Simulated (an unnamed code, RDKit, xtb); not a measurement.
# C2H7BrO2Si2: which of the isomers drawn lies lowest?, part 2 of 2

Which of a sample of isomers of C2H7BrO2Si2 is the most stable in the gas at 298.15 K, and what are its properties? The sample is small against all isomers, and the most stable one of this formula need not be in it.

xtb, the unnamed code and PySCF; isolated molecules. Earlier steps stand in the parts before.

### 10 c191a at MP2/def2-TZVPP

Input file input.yaml:

```yaml
crystal:
  periodic: [false, false, false]
  atoms:
    - {symbol: C, position_ang: [-0.232123, 1.821330, 2.350951]}
    - {symbol: C, position_ang: [0.562138, 2.112346, 1.043237]}
    - {symbol: Br, position_ang: [2.871825, -0.430014, 0.867280]}
    - {symbol: O, position_ang: [-2.772901, 0.728055, 1.495169]}
    - {symbol: O, position_ang: [-0.363280, -0.465043, 0.833291]}
    - {symbol: Si, position_ang: [-1.272977, 0.274005, 2.049779]}
    - {symbol: Si, position_ang: [0.900707, 0.440114, 0.216631]}
    - {symbol: H, position_ang: [-3.419865, 0.033049, 1.324770]}
    - {symbol: H, position_ang: [-1.412247, -0.680074, 3.179792]}
    - {symbol: H, position_ang: [-0.836927, 2.686164, 2.667435]}
    - {symbol: H, position_ang: [0.468326, 1.604144, 3.176486]}
    - {symbol: H, position_ang: [1.470769, 2.707455, 1.223574]}
    - {symbol: H, position_ang: [-0.064436, 2.691030, 0.340529]}
    - {symbol: H, position_ang: [0.900971, 0.411390, -1.264849]}
basis:
  gaussian: {orbitals: def2-TZVPP}
correlation: {method: mp2, frozen_orbitals: {Br: 9, C: 1, H: 0, Si: 5, O: 1}}
```

The run is started by

```bash
$ dft run input.yaml --threads 4 --pin off --max-ram 7830MiB --events-out events.jsonl --progress --plain --runs-dir runs
```

Log:

```text
Warning: RAYON_NUM_THREADS=4 ignored (pool sized by the plan → 4); use --threads N
Functional definition: HF
  name "HF"
  exchange = exact_x
  correlation = 0
2132 factors; integrals over basis functions are off by at most 9.3e-4 eV
mean field evaluation 1: about -91972.1570 eV, gradient 5.5e1 eV
mean field evaluation 2: about -91972.5780 eV, gradient 5.6e1 eV
mean field evaluation 4: about -91978.8696 eV, gradient 4.9e0 eV
mean field evaluation 8: about -91978.9706 eV, gradient 3.3e-1 eV
mean field -91978.97108089 eV, -3380.1648416367 hartree, gradient 6.7e-6 eV, S^2 0.000000; 0 other end points of the search recorded, 0 dependent functions left out
23 core orbitals not correlated: weight in the atoms' cores, before any rotation towards them, 1.000 or more for the frozen orbitals, at most 0.000 for the correlated occupied ones
reference -91978.97108089 eV, -3380.1648416367 hartree; 26, 26 occupied and 305, 305 virtual orbitals, 2132 factors
second order -35.99546349 eV of doubles, -0.00000000 eV of singles
Total energy: -92014.96654438 eV, -3381.4876505214 hartree
```

Run time: 13 s. Hardware: 4 threads of Arm Neoverse V1, shared host; peak memory 1.4 GiB.

### 11 c006a at CCSD(T)/def2-SVP

Input file input.yaml:

```yaml
crystal:
  periodic: [false, false, false]
  atoms:
    - {symbol: C, position_ang: [-0.041210, 1.621638, -0.694548]}
    - {symbol: C, position_ang: [0.303281, 0.283673, 0.026774]}
    - {symbol: Br, position_ang: [0.382484, -0.626437, 3.347636]}
    - {symbol: O, position_ang: [-2.020004, 2.907544, 0.981852]}
    - {symbol: O, position_ang: [0.524532, 2.284742, 1.908833]}
    - {symbol: Si, position_ang: [-0.394729, 2.911570, 0.639337]}
    - {symbol: Si, position_ang: [1.089817, 0.722986, 1.699285]}
    - {symbol: H, position_ang: [-2.339410, 3.497865, 1.674882]}
    - {symbol: H, position_ang: [0.077324, 4.295747, 0.376715]}
    - {symbol: H, position_ang: [-0.875008, 1.501825, -1.404784]}
    - {symbol: H, position_ang: [0.824945, 1.973370, -1.282907]}
    - {symbol: H, position_ang: [-0.618833, -0.282333, 0.239942]}
    - {symbol: H, position_ang: [0.940536, -0.374209, -0.586568]}
    - {symbol: H, position_ang: [2.572231, 0.702516, 1.764371]}
basis:
  gaussian:
    orbitals: def2-SVP
correlation:
  method: ccsd_t
  frozen_orbitals: {Br: 9, C: 1, H: 0, Si: 5, O: 1}
```

The run is started by

```bash
$ dft run input.yaml --threads 4 --pin off --max-ram 7830MiB --events-out events.jsonl --progress --plain --runs-dir runs
```

Log, cut to the lines that bear on the results:

```text
Warning: RAYON_NUM_THREADS=4 ignored (pool sized by the plan → 4); use --threads N
[... 2 set-up lines as earlier in the session ...]
[...]
1551 factors; integrals over basis functions are off by at most 1.2e-3 eV
[...]
mean field -91956.78509232 eV, -3379.3495215952 hartree, gradient 4.1e-6 eV, S^2 0.000000; 0 other end points of the search recorded, 0 dependent functions left out
23 core orbitals not correlated: weight in the atoms' cores, before any rotation towards them, 1.000 or more for the frozen orbitals, at most 0.000 for the correlated occupied ones
reference -91956.78509232 eV, -3379.3495215952 hartree; 26, 26 occupied and 110, 110 virtual orbitals, 1551 factors
second order -28.90348170 eV of doubles, -0.00000000 eV of singles
cycle   1  -29.44708350 eV  change   -5.4e-1 eV  update   1.2e-1
[...]
cycle   8  -30.27811485 eV  change    4.5e-5 eV  update   4.3e-5
perturbative correction -0.80846034 eV, -0.0297103694 hartree
Total energy: -91987.87166751 eV, -3380.4919321620 hartree
```

Wall time 53 s (4 threads of Arm Neoverse V1, shared host); peak memory 1.5 GiB.

### 12 Putting it together

Energies in kcal/mol from c191a; G adds the thermal terms to the CCSD(T)/def2-SVP + MP2/def2-TZVPP - MP2/def2-SVP energy. The columns left of the relaxed level are at the tight-binding geometries.

| label | SMILES | spin | GFN2-xTB | HF/STO-3G | r2SCAN-D4/def2-SVP | B3LYP/def2-SVP | HF/def2-SVP | MP2/def2-SVP | CCSD(T)/def2-SVP + MP2/def2-TZVPP - MP2/def2-SVP | G | share at equilibrium | T1 |
| --- | --- | --- | --- | --- | --- | --- | --- | --- | --- | --- | --- | --- |
| c191a | O[Si@@H]1CC[Si@@H](Br)O1 | singlet | 0.0 | 0.0 | 0.0 | 0.0 | 0.0 | 0.0 | 0.0 | 0.0 | 78.7 % | 0.010 |
| c006a | O[Si@@H]1CC[Si@H](Br)O1 | singlet | -0.1 | 1.3 | 1.0 | 0.6 | 0.7 | 0.9 | 0.8 | 0.8 | 21.3 % | 0.010 |
| c237a | C=CO[Si@H](Br)O[SiH3] | singlet | 5.5 | 55.5 | 40.0 | 32.0 | 29.6 | 40.1 | 40.9 | 34.1 | < 0.1 % | 0.011 |

Lowest found: c191a, `O[Si@@H]1CC[Si@@H](Br)O1`, a singlet. Bond lengths: C1–C2 1.557 Å, C1–Si6 1.889 Å, O4–Si6 1.662 Å, O5–Si6 1.689 Å, C2–Si7 1.896 Å, Br3–Si7 2.251 Å, O5–Si7 1.672 Å, O4–H8 0.965 Å, Si6–H9 1.485 Å, C1–H10 1.102 Å, C1–H11 1.104 Å, C2–H12 1.101 Å, C2–H13 1.105 Å, Si7–H14 1.482 Å. Some angles: C1–C2–Si7 107.0°, C2–C1–Si6 107.5°, C1–Si6–O4 109.1°, C1–Si6–O5 100.2°, O4–Si6–O5 111.4°, Si6–O5–Si7 115.8°, C2–Si7–Br3 111.8°, C2–Si7–O5 100.5°, Br3–Si7–O5 110.2°, C1–C2–H12 112.6°.

```xyz
14

C    -0.2321    1.8213    2.3510
C     0.5621    2.1123    1.0432
Br    2.8718   -0.4300    0.8673
O    -2.7729    0.7281    1.4952
O    -0.3633   -0.4650    0.8333
Si   -1.2730    0.2740    2.0498
Si    0.9007    0.4401    0.2166
H    -3.4199    0.0330    1.3248
H    -1.4122   -0.6801    3.1798
H    -0.8369    2.6862    2.6674
H     0.4683    1.6041    3.1765
H     1.4708    2.7075    1.2236
H    -0.0644    2.6910    0.3405
H     0.9010    0.4114   -1.2648
```

### 13 Results

The summary covers parts 1 to 2.

```
                                 quantity                                                                    value
                   lowest structure found                                        O[Si@@H]1CC[Si@@H](Br)O1, singlet
                            next finalist               O[Si@@H]1CC[Si@H](Br)O1, singlet, 0.8 kcal/mol higher in G
share at equilibrium, among the finalists                                                                   78.7 %
                                   funnel  35 starts, 32 minima at GFN2-xTB, 8 screening runs, 3 relaxed, 3 ranked
```

**Reading.** `O[Si@@H]1CC[Si@@H](Br)O1` comes out lowest. The next finalist is drawn with the same bonds. At 0.8 kcal/mol the two aren't resolved. GFN2-xTB, HF/STO-3G, r2SCAN-D4/def2-SVP, B3LYP/def2-SVP, HF/def2-SVP and MP2/def2-SVP already put its bonding pattern lowest among the structures in one piece. 2 minima inside the window were never screened. Lowest found is not proven lowest: the search is finite, and each finalist counts with one conformer. Only 12 drawn patterns were tried, so whole families of isomers are missing, and the result ranks this sample alone.
